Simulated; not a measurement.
# CdBr2 (R-3m): how far a G0W0 gap depends on its settings, part 2 of 2

Plane waves. The steps go on from the part before.

### Step 4. From PBE, 30 empty bands, 40 eV

File input.yaml:

```yaml
crystal:
  lattice:
    - [1.9907620625, 1.1493670127, 6.2836891484]
    - [-1.9907620625, 1.1493670127, 6.2836891484]
    - [0.0, -2.2987340254, 6.2836891484]
  atoms:
    - { symbol: Cd, position: [0.0, 0.0, 0.0] }
    - { symbol: Br, position: [0.2502722515, 0.2502722515, 0.2502722515] }
    - { symbol: Br, position: [0.7497277485, 0.7497277485, 0.7497277485] }
kpoints:
  mp_grid: { grid: [4, 4, 4] }
hamiltonian:
  xc: pbe
scf:
  occupations: { method: fixed }
gw:
  n_empty_bands: 30
  ecut_chi: 40
  qp_bands: [v1, c1]
  qp_kpoints: band_edges
  screening: { model: contour_deformation }
```

Launch:

```bash
$ dft run input.yaml --threads 4 --pin off --max-ram 3686MiB --backend cpu --events-out ev --progress --plain --runs-dir out
```

Standard output:

```text
Warning: RAYON_NUM_THREADS=4 ignored (pool sized by the plan → 4); use --threads N
Engine: dft, x86_64-unknown-linux-gnu
Pseudopotentials: kind: paw
Pseudopotential: Cd, paw, valence charge 20, recommended cutoff 420 eV (normal), Cd.paw
Pseudopotential: Br, paw, valence charge 7, recommended cutoff 420 eV (normal), Br.paw
Functional definition: PBE
  parameter kappa = 0.804
  parameter beta = 0.06672455060314922
  exchange = pbe_x(kappa = kappa, mu = beta*pi^2/3)
  correlation = pbe_c(beta = beta)
Crystal: 3 atoms, lattice volume = 86.267 Å³
Basis set: ecut = 420 eV, 1701 PW (Γ)
Bands: 21, of which v1, the nominal top of the filled ones, is band 17 counted from 1 (16 counted from 0)
Symmetry: 12 space group operations
Space group: R-3m (ITA 166), of the structure as read, at distance tolerance 4.4e-5 Å
k-points: 13 of 64
Non-local potential: Cd, projectors of the file, l = 0: 3, l = 1: 2, l = 2: 2, l = 3: 1
Non-local potential: Br, projectors of the file, l = 0: 2, l = 1: 2, l = 2: 2
PAW form: soft (Blöchl's): semilocal exchange-correlation on the pseudo side does not see the compensation charge
PAW one-centre angular grid: Cd, 590 points (default); XC on 64 Gauss nodes
PAW one-centre angular grid: Br, 110 points (default); XC on 64 Gauss nodes
Initial density: superposition of atomic densities (neutral atoms: chi_scale 0, normalization atom), corrected by the library's trained network
Initial wavefunctions: pseudopotential atomic-orbital guess
Functional: x = pbe(κ = 0.804, μ = 0.2195149727645171), c = pbe(β = 0.06672455060314922)
SCF iter   1: F=—  HF=-13823.398621 eV  |F-HF|=—  |Δ(HF+E_count)|=         —  Δρ=4.07e-4  dr2=8.02e-5  ethr=1.77e-3  ⟨swp⟩=5.3  Hψ=1112  notcnv=0  defer=25
preconditioner: auto → Resta (q_TF=auto, 2.336 Å⁻¹)  ε∞=3.8  [insulator: Δε(μ)=2.846 eV  Ē_g=12.093 eV  n_scr=22 (ndim 8)  ℏωp=20.4 eV  f_vac=0.087  ε∞_Penn≈3.8]
SCF iter   2: F=—  HF=-13823.399664 eV  |F-HF|=—  |Δ(HF+E_count)|=   1.04e-3  Δρ=2.54e-4  dr2=2.54e-5  ethr=2.36e-7  ⟨swp⟩=4.0  Hψ=858  notcnv=0  defer=26
SCF iter   3: F=—  HF=-13823.399703 eV  |F-HF|=—  |Δ(HF+E_count)|=   3.94e-5  Δρ=1.34e-4  dr2=7.04e-6  ethr=7.47e-8  ⟨swp⟩=2.5  Hψ=405  notcnv=0  defer=26
SCF iter   4: F=—  HF=-13823.399723 eV  |F-HF|=—  |Δ(HF+E_count)|=   2.02e-5  Δρ=1.84e-5  dr2=3.37e-7  ethr=2.07e-8  ⟨swp⟩=2.0  Hψ=442  notcnv=0  defer=26
iter 5 did not close the SCF: its close was put off for the readings that it lacked (scf_convergence_deferred on its scf_iter line)
SCF iter   5: F=-13823.399724 eV  HF=-13823.399724 eV  |F-HF|=1.48e-7  |Δ(HF+E_count)|=   4.19e-7  Δρ=1.08e-5  dr2=9.68e-8  ethr=9.91e-10  ⟨swp⟩=2.7  Hψ=546  notcnv=0  defer=26
SCF iter   6: F=-13823.399724 eV  HF=-13823.399724 eV  |F-HF|=1.22e-8  |Δ(HF+E_count)|=   1.76e-7  Δρ=1.77e-6  dr2=4.09e-9  ethr=2.85e-10  ⟨swp⟩=6.2  Hψ=1212  notcnv=0
SCF 1 converged in 6 iterations: F = -13823.399724 eV  dr2 = 4.09e-9
NSCF: frozen V_eff on 13 k-points
G₀W₀ screening: q 1/13
G₀W₀ screening: q 2/13 (q-point 5)
G₀W₀ screening: q 3/13 (q-point 2)
G₀W₀ screening: q 4/13
G₀W₀ screening: q 5/13 (q-point 6)
G₀W₀ screening: q 6/13 (q-point 9)
G₀W₀ screening: q 7/13 (q-point 10)
G₀W₀ screening: q 8/13 (q-point 11)
G₀W₀ screening: q 9/13 (q-point 12)
G₀W₀ screening: q 10/13 (q-point 3)
G₀W₀ screening: q 11/13 (q-point 7)
G₀W₀ screening: q 12/13 (q-point 8)
G₀W₀ screening: q 13/13
G₀W₀ self-energy: k 1/13
G₀W₀ self-energy: k 2/13
G₀W₀ self-energy: k 3/13
G₀W₀ self-energy: k 4/13
G₀W₀ self-energy: k 5/13
G₀W₀ self-energy: k 6/13
G₀W₀ self-energy: k 7/13
G₀W₀ self-energy: k 8/13
G₀W₀ self-energy: k 9/13
G₀W₀ self-energy: k 10/13
G₀W₀ self-energy: k 11/13
G₀W₀ self-energy: k 12/13
G₀W₀ self-energy: k 13/13
NSCF: frozen V_eff on 1 k-points
NSCF: frozen V_eff on 1 k-points
NSCF: frozen V_eff on 1 k-points
SCF converged after 6 iterations
Free energy (F): -13823.399724 eV
Harris-Foulkes:  -13823.399724 eV  (|F-HF|=1.22e-8)
Internal energy: -13823.399724 eV  (E = F + TS)
E sigma→0 (E₀):  -13823.399724 eV
Fermi energy:    4.264527 eV
--- Per-component energies (eV) ---
  E_band       = -566.145170
  E_kinetic    = 771.519064
  E_local      = -5175.298776  (includes V_loc(G=0)·N_el)
  E_nonlocal   = 175.798482
  E_hartree    = 2327.689346
  E_xc         = -704.785688
  E_vxc        = -427.563601  (∫ρ·V_xc dr)
  E_paw        = -8578.311890  (= ΣΔE_a)
  E_vpaw       = -565.980136  (= ΣTr[D̂ρ^β])
  E_aug_tail   = 0.000013  (compensation charges beyond the density's cutoff)
  E_ewald      = -2640.010276
  E_smearing   = -0.000000  (= −TS)
  E_closure    = -0.000000  (closes the sum)
  Σ components = -13823.399724   (vs F -13823.399724, Δ=0.00e0)
--- Band table (eV; the first three rows and the last of 13) ---
  k-point 0: bands = ["-96.4660", "-57.5468", "-57.5468", "-57.5450", "-9.5555", "-8.9421", "-2.7169", "-2.7169", "-2.5857", "-2.4137", "-2.4137", "0.8368", "3.8306", "3.8306", "4.0976", "4.1235", "4.1235", "7.1100", "9.6302", "12.2747", "12.2747"]
  k-point 1: bands = ["-96.4660", "-57.5472", "-57.5469", "-57.5450", "-9.3216", "-8.9307", "-2.6603", "-2.6135", "-2.4649", "-2.4443", "-2.3944", "1.0065", "2.3873", "2.8710", "3.3649", "3.9989", "4.0162", "8.4888", "10.6299", "11.8558", "13.0143"]
  k-point 2: bands = ["-96.4660", "-57.5476", "-57.5470", "-57.5450", "-9.0285", "-8.9542", "-2.6508", "-2.5953", "-2.4512", "-2.3171", "-2.2838", "0.8306", "1.5427", "2.6284", "2.9430", "3.4896", "3.9128", "8.3667", "10.7435", "12.4169", "13.0004"]
  k-point 12: bands = ["-96.4660", "-57.5468", "-57.5468", "-57.5450", "-9.3996", "-9.1286", "-2.7150", "-2.7150", "-2.5560", "-2.4135", "-2.4135", "1.4426", "2.8217", "3.6975", "3.6975", "4.2512", "4.2512", "8.3848", "9.6582", "12.5193", "12.5193"]
--- G₀W₀: contour deformation, 6 samples at zero and on the imaginary axis and 1 off it, 64 q-points, 30 empty bands' worth ---
  eigenvalues of the whole cell's RPA ε∞ on this k-mesh (on a slab, of 1 + 4πα/V) = 3.4292, 4.3214, 4.3214; static W/v taken at q = 0 is 0.233405
  gw.qp_kpoints: band_edges: 13 of 13 stored k-points solved, in 1 pass; an edge of the gap read off the rows below is read off those points alone
    ik  band        ε_KS         Σx   Σc(E_QP)       V_xc       Z   E_QP_lin       E_QP  E_QP is
     0    17      4.1235   -21.4041     3.0996   -17.8119  0.7805     3.6270     3.6309  root
     0    18      7.1100    -9.2992    -2.8320   -13.2722  0.8250     8.2635     8.2509  root
     1    17      4.0162   -20.9641     3.0949   -17.3604  0.7792     3.5031     3.5074  root
     1    18      8.4888   -10.8668    -2.9532   -15.3476  0.8105    10.0473    10.0165  root
     2    17      3.9128   -21.0302     3.1267   -17.3592  0.7781     3.3634     3.3684  root
     2    18      8.3667   -10.1177    -3.0125   -14.6605  0.8121     9.9281     9.8971  root
     3    17      4.2133   -20.8337     3.0691   -17.3049  0.7800     3.7501     3.7535  root
     3    18      8.4161   -10.6114    -2.9559   -15.0695  0.8117     9.9474     9.9184  root
     4    17      3.9775   -20.7646     3.1162   -17.1191  0.7778     3.4435     3.4482  root
     4    18      8.6317   -10.5909    -3.0036   -15.2018  0.8089    10.2751    10.2391  root
     5    17      4.1951   -21.1060     3.0834   -17.5358  0.7806     3.7045     3.7083  root
     5    18      8.7963   -10.8737    -3.0224   -15.5417  0.8067    10.4819    10.4419  root
     6    17      4.2645   -21.2901     3.0962   -17.7150  0.7810     3.7819     3.7855  root
     6    18      7.7078    -8.9159    -2.8912   -13.1399  0.8201     9.0601     9.0405  root
     7    17      4.1973   -21.4276     3.0772   -17.8756  0.7815     3.7189     3.7225  root
     7    18      7.7561   -10.3100    -2.7960   -14.3730  0.8185     9.0404     9.0230  root
     8    17      4.1113   -21.1548     3.0756   -17.5871  0.7805     3.6153     3.6192  root
     8    18      8.5212   -10.6805    -2.9895   -15.2202  0.8104    10.1036    10.0714  root
     9    17      4.0642   -21.1912     3.0940   -17.5868  0.7801     3.5496     3.5538  root
     9    18      8.0262    -9.4681    -2.9354   -13.8215  0.8166     9.4682     9.4441  root
    10    17      4.2331   -21.2370     3.0503   -17.7238  0.7819     3.7669     3.7702  root
    10    18      8.4657   -10.4596    -2.9923   -14.9866  0.8113    10.0316    10.0005  root
    11    17      3.8790   -20.7793     3.1226   -17.1151  0.7771     3.3324     3.3375  root
    11    18      8.4544   -10.2466    -2.9950   -14.8077  0.8112    10.0528    10.0204  root
    12    17      4.2512   -21.4936     3.0640   -17.9637  0.7822     3.7818     3.7852  root
    12    18      8.3848   -11.0113    -2.9244   -15.3781  0.8115     9.8544     9.8272  root
```

Run time: 10 s. Hardware: 4 threads of AMD EPYC 7R13 (Zen 3), shared host; peak memory 0.47 GiB.

On its 4×4×4 mesh the gap goes from 2.85 eV (PBE) to 4.47 eV, a shift of +1.62 eV, with 30 empty bands and a screening cutoff of 40 eV. The renormalisation factors Z of the two edge bands lie between 0.78 and 0.82.

### Step 5. From PBE, 120 empty bands, 150 eV

Edit input.yaml of step 4 so:

```diff
@@ -16,4 +16,4 @@
 gw:
-  n_empty_bands: 30
-  ecut_chi: 40
+  n_empty_bands: 120
+  ecut_chi: 150
   qp_bands: [v1, c1]
```

Launch:

```bash
$ dft run input.yaml --threads 4 --pin off --max-ram 3686MiB --backend cpu --events-out ev --progress --plain --runs-dir out
```

Standard output:

```text
Warning: RAYON_NUM_THREADS=4 ignored (pool sized by the plan → 4); use --threads N
[... 9 set-up lines as earlier in the session ...]
Crystal: 3 atoms, lattice volume = 86.267 Å³
Basis set: ecut = 420 eV, 1701 PW (Γ)
Bands: 21, of which v1, the nominal top of the filled ones, is band 17 counted from 1 (16 counted from 0)
[... 2 set-up lines as earlier in the session ...]
k-points: 13 of 64
[... 8 set-up lines as earlier in the session ...]
SCF iter   1: F=—  HF=-13823.398621 eV  |F-HF|=—  |Δ(HF+E_count)|=         —  Δρ=4.07e-4  dr2=8.02e-5  ethr=1.77e-3  ⟨swp⟩=5.3  Hψ=1112  notcnv=0  defer=25
preconditioner: auto → Resta (q_TF=auto, 2.336 Å⁻¹)  ε∞=3.8  [insulator: Δε(μ)=2.846 eV  Ē_g=12.093 eV  n_scr=22 (ndim 8)  ℏωp=20.4 eV  f_vac=0.087  ε∞_Penn≈3.8]
SCF iter   2: F=—  HF=-13823.399664 eV  |F-HF|=—  |Δ(HF+E_count)|=   1.04e-3  Δρ=2.54e-4  dr2=2.54e-5  ethr=2.36e-7  ⟨swp⟩=4.0  Hψ=858  notcnv=0  defer=26
SCF iter   3: F=—  HF=-13823.399703 eV  |F-HF|=—  |Δ(HF+E_count)|=   3.94e-5  Δρ=1.34e-4  dr2=7.04e-6  ethr=7.47e-8  ⟨swp⟩=2.5  Hψ=405  notcnv=0  defer=26
SCF iter   4: F=—  HF=-13823.399723 eV  |F-HF|=—  |Δ(HF+E_count)|=   2.02e-5  Δρ=1.84e-5  dr2=3.37e-7  ethr=2.07e-8  ⟨swp⟩=2.0  Hψ=442  notcnv=0  defer=26
iter 5 did not close the SCF: its close was put off for the readings that it lacked (scf_convergence_deferred on its scf_iter line)
SCF iter   5: F=-13823.399724 eV  HF=-13823.399724 eV  |F-HF|=1.48e-7  |Δ(HF+E_count)|=   4.19e-7  Δρ=1.08e-5  dr2=9.68e-8  ethr=9.91e-10  ⟨swp⟩=2.7  Hψ=546  notcnv=0  defer=26
SCF iter   6: F=-13823.399724 eV  HF=-13823.399724 eV  |F-HF|=1.22e-8  |Δ(HF+E_count)|=   1.76e-7  Δρ=1.77e-6  dr2=4.09e-9  ethr=2.85e-10  ⟨swp⟩=6.2  Hψ=1212  notcnv=0
SCF 1 converged in 6 iterations: F = -13823.399724 eV  dr2 = 4.09e-9
NSCF: frozen V_eff on 13 k-points
G₀W₀ screening: q 1/13
G₀W₀ screening: q 2/13 (q-point 5)
G₀W₀ screening: q 3/13 (q-point 2)
G₀W₀ screening: q 4/13
G₀W₀ screening: q 5/13 (q-point 6)
G₀W₀ screening: q 6/13 (q-point 9)
G₀W₀ screening: q 7/13 (q-point 10)
G₀W₀ screening: q 8/13 (q-point 11)
G₀W₀ screening: q 9/13 (q-point 12)
G₀W₀ screening: q 10/13 (q-point 3)
G₀W₀ screening: q 11/13 (q-point 7)
G₀W₀ screening: q 12/13 (q-point 8)
G₀W₀ screening: q 13/13
G₀W₀ self-energy: k 1/13
G₀W₀ self-energy: k 2/13
G₀W₀ self-energy: k 3/13
G₀W₀ self-energy: k 4/13
G₀W₀ self-energy: k 5/13
G₀W₀ self-energy: k 6/13
G₀W₀ self-energy: k 7/13
G₀W₀ self-energy: k 8/13
G₀W₀ self-energy: k 9/13
G₀W₀ self-energy: k 10/13
G₀W₀ self-energy: k 11/13
G₀W₀ self-energy: k 12/13
G₀W₀ self-energy: k 13/13
NSCF: frozen V_eff on 1 k-points
NSCF: frozen V_eff on 1 k-points
NSCF: frozen V_eff on 1 k-points
SCF converged after 6 iterations
Free energy (F): -13823.399724 eV
Harris-Foulkes:  -13823.399724 eV  (|F-HF|=1.22e-8)
Internal energy: -13823.399724 eV  (E = F + TS)
E sigma→0 (E₀):  -13823.399724 eV
Fermi energy:    4.264527 eV
--- Per-component energies (eV) ---
  E_band       = -566.145170
  E_kinetic    = 771.519064
  E_local      = -5175.298776  (includes V_loc(G=0)·N_el)
  E_nonlocal   = 175.798482
  E_hartree    = 2327.689346
  E_xc         = -704.785688
  E_vxc        = -427.563601  (∫ρ·V_xc dr)
  E_paw        = -8578.311890  (= ΣΔE_a)
  E_vpaw       = -565.980136  (= ΣTr[D̂ρ^β])
  E_aug_tail   = 0.000013  (compensation charges beyond the density's cutoff)
  E_ewald      = -2640.010276
  E_smearing   = -0.000000  (= −TS)
  E_closure    = -0.000000  (closes the sum)
  Σ components = -13823.399724   (vs F -13823.399724, Δ=0.00e0)
--- Band table (eV; the first three rows and the last of 13) ---
  k-point 0: bands = ["-96.4660", "-57.5468", "-57.5468", "-57.5450", "-9.5555", "-8.9421", "-2.7169", "-2.7169", "-2.5857", "-2.4137", "-2.4137", "0.8368", "3.8306", "3.8306", "4.0976", "4.1235", "4.1235", "7.1100", "9.6302", "12.2747", "12.2747"]
  k-point 1: bands = ["-96.4660", "-57.5472", "-57.5469", "-57.5450", "-9.3216", "-8.9307", "-2.6603", "-2.6135", "-2.4649", "-2.4443", "-2.3944", "1.0065", "2.3873", "2.8710", "3.3649", "3.9989", "4.0162", "8.4888", "10.6299", "11.8558", "13.0143"]
  k-point 2: bands = ["-96.4660", "-57.5476", "-57.5470", "-57.5450", "-9.0285", "-8.9542", "-2.6508", "-2.5953", "-2.4512", "-2.3171", "-2.2838", "0.8306", "1.5427", "2.6284", "2.9430", "3.4896", "3.9128", "8.3667", "10.7435", "12.4169", "13.0004"]
  k-point 12: bands = ["-96.4660", "-57.5468", "-57.5468", "-57.5450", "-9.3996", "-9.1286", "-2.7150", "-2.7150", "-2.5560", "-2.4135", "-2.4135", "1.4426", "2.8217", "3.6975", "3.6975", "4.2512", "4.2512", "8.3848", "9.6582", "12.5193", "12.5193"]
--- G₀W₀: contour deformation, 6 samples at zero and on the imaginary axis and 1 off it, 64 q-points, 120 empty bands' worth ---
  eigenvalues of the whole cell's RPA ε∞ on this k-mesh (on a slab, of 1 + 4πα/V) = 3.4406, 4.3385, 4.3385; static W/v taken at q = 0 is 0.232483
  gw.qp_kpoints: band_edges: 13 of 13 stored k-points solved, in 1 pass; an edge of the gap read off the rows below is read off those points alone
    ik  band        ε_KS         Σx   Σc(E_QP)       V_xc       Z   E_QP_lin       E_QP  E_QP is
     0    17      4.1235   -21.4041     2.6951   -17.8119  0.7715     3.2130     3.2264  root
     0    18      7.1100    -9.2992    -3.3406   -13.2722  0.8189     7.7458     7.7424  root
     1    17      4.0162   -20.9641     2.6871   -17.3604  0.7704     3.0852     3.0996  root
     1    18      8.4888   -10.8668    -3.6179   -15.3476  0.8027     9.3600     9.3517  root
     2    17      3.9128   -21.0302     2.7371   -17.3592  0.7696     2.9634     2.9788  root
     2    18      8.3667   -10.1177    -3.6841   -14.6605  0.8050     9.2337     9.2254  root
     3    17      4.2133   -20.8337     2.6207   -17.3049  0.7713     3.2914     3.3051  root
     3    18      8.4161   -10.6114    -3.6103   -15.0695  0.8041     9.2718     9.2640  root
     4    17      3.9775   -20.7646     2.7056   -17.1191  0.7696     3.0220     3.0377  root
     4    18      8.6317   -10.5909    -3.7085   -15.2018  0.8011     9.5437     9.5341  root
     5    17      4.1951   -21.1060     2.6571   -17.5358  0.7719     3.2682     3.2820  root
     5    18      8.7963   -10.8737    -3.7416   -15.5417  0.7987     9.7332     9.7227  root
     6    17      4.2645   -21.2901     2.6657   -17.7150  0.7722     3.3415     3.3551  root
     6    18      7.7078    -8.9159    -3.5036   -13.1399  0.8141     8.4331     8.4281  root
     7    17      4.1973   -21.4276     2.6646   -17.8756  0.7724     3.2970     3.3099  root
     7    18      7.7561   -10.3100    -3.3620   -14.3730  0.8115     8.4617     8.4571  root
     8    17      4.1113   -21.1548     2.6646   -17.5871  0.7717     3.1946     3.2082  root
     8    18      8.5212   -10.6805    -3.6657   -15.2202  0.8027     9.4039     9.3953  root
     9    17      4.0642   -21.1912     2.6903   -17.5868  0.7713     3.1361     3.1502  root
     9    18      8.0262    -9.4681    -3.5743   -13.8215  0.8100     8.8115     8.8053  root
    10    17      4.2331   -21.2370     2.6253   -17.7238  0.7728     3.3326     3.3453  root
    10    18      8.4657   -10.4596    -3.6636   -14.9866  0.8037     9.3374     9.3291  root
    11    17      3.8790   -20.7793     2.7236   -17.1151  0.7688     2.9226     2.9385  root
    11    18      8.4544   -10.2466    -3.6833   -14.8077  0.8038     9.3408     9.3322  root
    12    17      4.2512   -21.4936     2.6492   -17.9637  0.7730     3.3580     3.3706  root
    12    18      8.3848   -11.0113    -3.5483   -15.3781  0.8038     9.2107     9.2033  root
```

Wall time 46 s (4 threads of AMD EPYC 7R13 (Zen 3), shared host); peak memory 0.74 GiB.

On its 4×4×4 mesh the gap goes from 2.85 eV (PBE) to 4.37 eV, a shift of +1.52 eV, with 120 empty bands and a screening cutoff of 150 eV. The renormalisation factors Z of the two edge bands lie between 0.77 and 0.82.

### Step 6. Results

This closing draws on all 2 parts.

| start | potentials | frequencies | empty bands | cutoff (eV) | mesh | Kohn-Sham gap (eV) | G0W0 gap (eV) |
| --- | --- | --- | --- | --- | --- | --- | --- |
| LDA | PAW | full | 60 | 80 | 4×4×4 | 2.53 | 4.17 |
| LDA | PAW | pole | 60 | 80 | 4×4×4 | 2.53 | 4.20 |
| PBE | PAW | full | 30 | 40 | 4×4×4 | 2.85 | 4.47 |
| PBE | PAW | full | 120 | 150 | 4×4×4 | 2.85 | 4.37 |

Gaps are those on each run's own mesh.

What this shows: Over the runs in the table the G0W0 gap on the mesh spans 4.17 to 4.47 eV, and the shift from the starting levels +1.53 to +1.67 eV; where more than one setting differs between two runs, no single one explains their difference. The G0W0 figures hold for the stated bands, cutoff and mesh and aren't extrapolated.
